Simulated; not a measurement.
# HfTeS: a trial structure relaxed, part 3 of 3

The task: take a trial cell of HfTeS to zero force and stress.

DFT PBE, scalar-relativistic, plane waves, PAW.

**4. Coarse relaxation, continued**

The end of the coarse run is made exact in the group found at a tolerance of 0.06 Å and reduced to its primitive cell.

input.yaml reads:

```yaml
crystal:
  lattice:
    - [3.4633866713, 0.0, 0.0]
    - [0.0, 3.4633866713, 0.0]
    - [0.0, 0.0, 6.6967187717]
  atoms:
    - { symbol: Hf, position: [0.5, 0.5, 0.5] }
    - { symbol: Te, position: [0.0, 0.0, 0.0] }
    - { symbol: S, position: [0.0, 0.0, 0.5] }
basis:
  ecutwfc: 420
kpoints:
  mp_grid: { grid: [6, 6, 4] }
hamiltonian:
  xc: pbe
scf:
  occupations: { method: gaussian, width: 0.1 }
  lower_state_search: "off"
output:
  forces: true
  stress: true
  eigenvalues: true
relax:
  adjacent_minimum: "off"
  f_tol: 0.04
  max_steps: 70
  cell: { stress_tol: 0.4 }
```

Started as:

```
$ dft run input.yaml --threads 1 --pin off --max-ram 2560MiB --backend cpu --events-out ev --progress --plain --runs-dir out
```

The program printed, cut to the lines that bear on the results:

```text
[...]
relax step   3: F+E_penalty+E_count = -23603.88149384 eV  Δ(F+E_penalty+E_count) = -8.394e-5 eV  max|allowed force component| = 2.750e-28 eV/Å  Δτ_max = 0.0000 Å  P = -0.170 GPa  Ω = 80.879 Å³  stress off target by 1.72e-1 GPa  SCF on the basis re-selected at this cell (its energy is not [...]
SCF converged after 6 iterations
Free energy (F): -23603.881494 eV
[...]
E sigma→0 (E₀):  -23603.878150 eV
[...]
  cell:  # Å, volume = 80.8793 Å³
    - [3.4775546845118472, 0.0, 0.0]
    - [0.0, 3.4775546845118472, 0.0]
    - [0.0, 0.0, 6.687893755015839]
  atoms:
    - { symbol: Hf, position: [0.49999999999999994, 0.49999999999999994, 0.49999999999999994] }
    - { symbol: Te, position: [2.3749371885947695e-35, -4.923650269037936e-36, 0.0] }
    - { symbol: S, position: [-9.268047565247883e-36, 2.8962648641399633e-36, 0.49999999999999994] }
```

Wall time 22 s (1 thread of Intel Xeon at 2.50GHz (Skylake/Cascade Lake), shared host); peak memory 0.43 GiB.

**5. Relaxation on the finer mesh**

The end of the coarse run is made exact in the group found at a tolerance of 0.06 Å and reduced to its primitive cell.

input.yaml reads:

```yaml
crystal:
  lattice:
    - [3.4775546845, 0.0, 0.0]
    - [0.0, 3.4775546845, 0.0]
    - [0.0, 0.0, 6.687893755]
  atoms:
    - { symbol: Hf, position: [0.5, 0.5, 0.5] }
    - { symbol: Te, position: [0.0, 0.0, 0.0] }
    - { symbol: S, position: [0.0, 0.0, 0.5] }
basis:
  ecutwfc: 420
kpoints:
  mp_grid: { grid: [14, 14, 8] }
hamiltonian:
  xc: pbe
scf:
  occupations: { method: gaussian, width: 0.1 }
output:
  forces: true
  stress: true
  eigenvalues: true
  write_density: true
  write_potential: true
  elf: true
  volumetric_format: npy
relax:
  adjacent_minimum: "off"
  f_tol: 0.01
  max_steps: 80
  cell: { stress_tol: 0.05 }
```

Started as:

```
$ dft run input.yaml --threads 1 --pin off --max-ram 2560MiB --backend cpu --events-out ev --progress --plain --runs-dir out
```

The program printed, cut to the lines that bear on the results:

```text
Warning: RAYON_NUM_THREADS=1 ignored (pool sized by the plan → 1); use --threads N
[...]
[... 5 set-up lines as earlier in the session ...]
[...]
Crystal: 3 atoms, lattice volume = 80.879 Å³
[...]
  F+E_penalty+E_count = -23603.94339753 eV   max|allowed force component| = 4.273e-31 eV/Å   (the final SCF, on the basis selected at the relaxed cell)
  cell:  # Å, volume = 83.1630 Å³
    - [3.4605922105630764, -3.0974099007675568e-34, 0.0]
    - [-3.0974099007675568e-34, 3.4605922105630764, 0.0]
    - [0.0, 0.0, 6.9443109415726925]
  atoms:
    - { symbol: Hf, position: [0.5, 0.5, 0.5] }
    - { symbol: Te, position: [5.7700569477662916e-36, -1.73180580525616e-36, 0.0] }
    - { symbol: S, position: [2.30869882561475e-36, 1.7329325494365477e-36, 0.5] }
```

Wall time 3.8 min (1 thread of Intel Xeon at 2.50GHz (Skylake/Cascade Lake), shared host); peak memory 0.65 GiB.

Step by step:

| step | E - E(step 1) (eV/cell) | largest force component (eV/Å) | pressure (GPa) | volume (Å³) |
| --- | --- | --- | --- | --- |
| 1 | 0.0000 | 0.0000 | -0.26 | 80.88 |
| 2 | -0.0103 | 0.0000 | 0.46 | 81.15 |
| 3 | -0.0156 | 0.0000 | 0.05 | 82.92 |
| 4 | -0.0156 | 0.0000 | 0.01 | 83.16 |
| 5 | -0.0159 | 0.0000 | 0.01 | 83.16 |

Step 1 is the start. Step 5 repeats the geometry before it on a plane-wave basis chosen anew for that cell, so its energy need not be comparable with the rows above.

|  | before | after | change |
| --- | --- | --- | --- |
| a (Å) | 3.478 | 3.461 | -0.5 % |
| b (Å) | 3.478 | 3.461 | -0.5 % |
| c (Å) | 6.688 | 6.944 | +3.8 % |
| volume (Å³/atom) | 26.96 | 27.72 | +2.8 % |
| shortest distance (Å) | 2.459 | 2.447 | -0.5 % |
| space group (0.01 Å) | P4/mmm | P4/mmm | same |

The run keeps the 16 symmetry operations of the start, so it could not have lowered the symmetry.

Density in a lattice plane of the grid's cell (edges 3.46 and 6.94 Å, at 0.000 of the third edge), which holds Te and S.

Ten even steps from '0' (0.04 e/Å³) to '9' (17.53 e/Å³):
```
641000000014
110000000001
000000000000
000000000000
000000000000
000000000000
000000000000
000000000000
000000000000
000000000000
000000000000
000000000000
000000000000
000000000000
000000000000
000000000000
000000000000
110000000001
641000000014
972000000027
```
Columns run along the first of these edges and rows up along the second, over one cell in 12 and 20 even steps from the bottom left corner. Atoms in the plane (fractional): Te at (0.00, 0.00), S at (0.00, 0.50).

ELF in the same plane.

Ten even steps from ' ' (0.01) to '@' (0.83):
```
  ..--++**++--++**++--..
====**####==::==####**==
########**--::--**######
####**==--......--==**##
..........      ........
--::::::..........::::::
%%%%##**==::::::==**##%%
@@@@@@@@**--::--**@@@@@@
::**@@@@##==::==##@@@@**
  ::@@@@%%==::==%%@@@@::
::**@@@@##==::==##@@@@**
@@@@@@@@**--::--**@@@@@@
%%%%##**==::::::==**##%%
--::::::..........::::::
..........      ........
####**==--......--==**##
########**--::--**######
====**####==::==####**==
  ..--++**++--++**++--..
==  ::++**++--++**++::  
```
Columns run along the first of these edges and rows up along the second, over one cell in 12 and 20 even steps from the bottom left corner. Atoms in the plane (fractional): Te at (0.00, 0.00), S at (0.00, 0.50).

Both are smooth fields of the valence electrons: close to the nuclei they are not physical.

Maxima of ELF outside the ion cores: 0.85 in the shell around S, 0.8 Å from S; 0.69 beside Te, off the lines to its neighbours, 1.3 Å from Te.

**6. Changed: chi_scale 0.3**

input.yaml reads:

```yaml
crystal:
  lattice:
    - [3.4605922106, 0.0, 0.0]
    - [0.0, 3.4605922106, 0.0]
    - [0.0, 0.0, 6.9443109416]
  atoms:
    - { symbol: Hf, position: [0.5, 0.5, 0.5] }
    - { symbol: Te, position: [0.0, 0.0, 0.0] }
    - { symbol: S, position: [0.0, 0.0, 0.5] }
basis:
  ecutwfc: 420
kpoints:
  mp_grid: { grid: [14, 14, 8] }
hamiltonian:
  xc: pbe
scf:
  occupations: { method: gaussian, width: 0.1 }
  initial_density: { chi_scale: 0.3 }
output:
  forces: true
  eigenvalues: true
  stress: true
```

Started as:

```
$ dft run input.yaml --threads 1 --pin off --max-ram 2560MiB --backend cpu --events-out ev --progress --plain --runs-dir out
```

The program printed, cut to the lines that bear on the results:

```text
Warning: RAYON_NUM_THREADS=1 ignored (pool sized by the plan → 1); use --threads N
[...]
[... 5 set-up lines as earlier in the session ...]
[...]
Crystal: 3 atoms, lattice volume = 83.163 Å³
[...]
Fermi energy:    10.555661 eV
[...]
--- Forces (eV/Å), atoms counted from 1 ---
  atom   1  Hf     0.00000000     0.00000000     0.00000000
  atom   2  Te    -0.00000000     0.00000000     0.00000000
  atom   3  S     -0.00000000     0.00000000     0.00000000
[...]
--- Stress (GPa, compression-positive) ---
        0.003405       0.000000       0.000000
        0.000000       0.003405       0.000000
        0.000000       0.000000       0.013837
  P = ⅓ Tr σ = 0.0069 GPa (0.069 kbar)
--- Band table (eV; the first three rows and the last of 180) ---
[...]
```

Run time: 58 s. Hardware: 1 thread of Intel Xeon at 2.50GHz (Skylake/Cascade Lake), shared host; peak memory 0.6 GiB.

| run | ending | energy change | pressure (GPa) | gap (eV) | force (eV/Å) | cycles | time |
| --- | --- | --- | --- | --- | --- | --- | --- |
| step 5 | converged | 0 | 0.0 | 0.00 | 0.00 | - | 3.8 min |
| variant | converged | 0.0 meV/atom | 0.0 | 0.00 | 0.00 | 13 | 58 s |

With the changed start the energy agrees within 0.5 meV/atom.

**7. Results**

What follows sums up all 3 parts.

```
                              quantity                                                                      value
symmetry at the end (tolerance 0.05 Å)                                               space group P4/mmm (No. 123)
                     conventional cell  a = 3.461 Å, b = 3.461 Å, c = 6.944 Å, α = 90.00°, β = 90.00°, γ = 90.00°
                                volume                                                              27.72 Å³/atom
              energy over the elements                                                              -0.19 eV/atom
                       gap on the mesh                                                               none (metal)
```

The symmetry goes from space group Pmmm (No. 47) to space group P4/mmm (No. 123), at nearly the size of the first guess. A negative formation energy is needed for stability but isn't enough; other structures and compounds were not set against it here. No finished test with a distortion of lower symmetry is shown, so the end may be a saddle point. Spin-orbit coupling is left out for Hf, Te. Where a structure here is layered, its layers are held mostly by dispersion, which this level lacks, so their spacing and the stiffness across them are unreliable there.
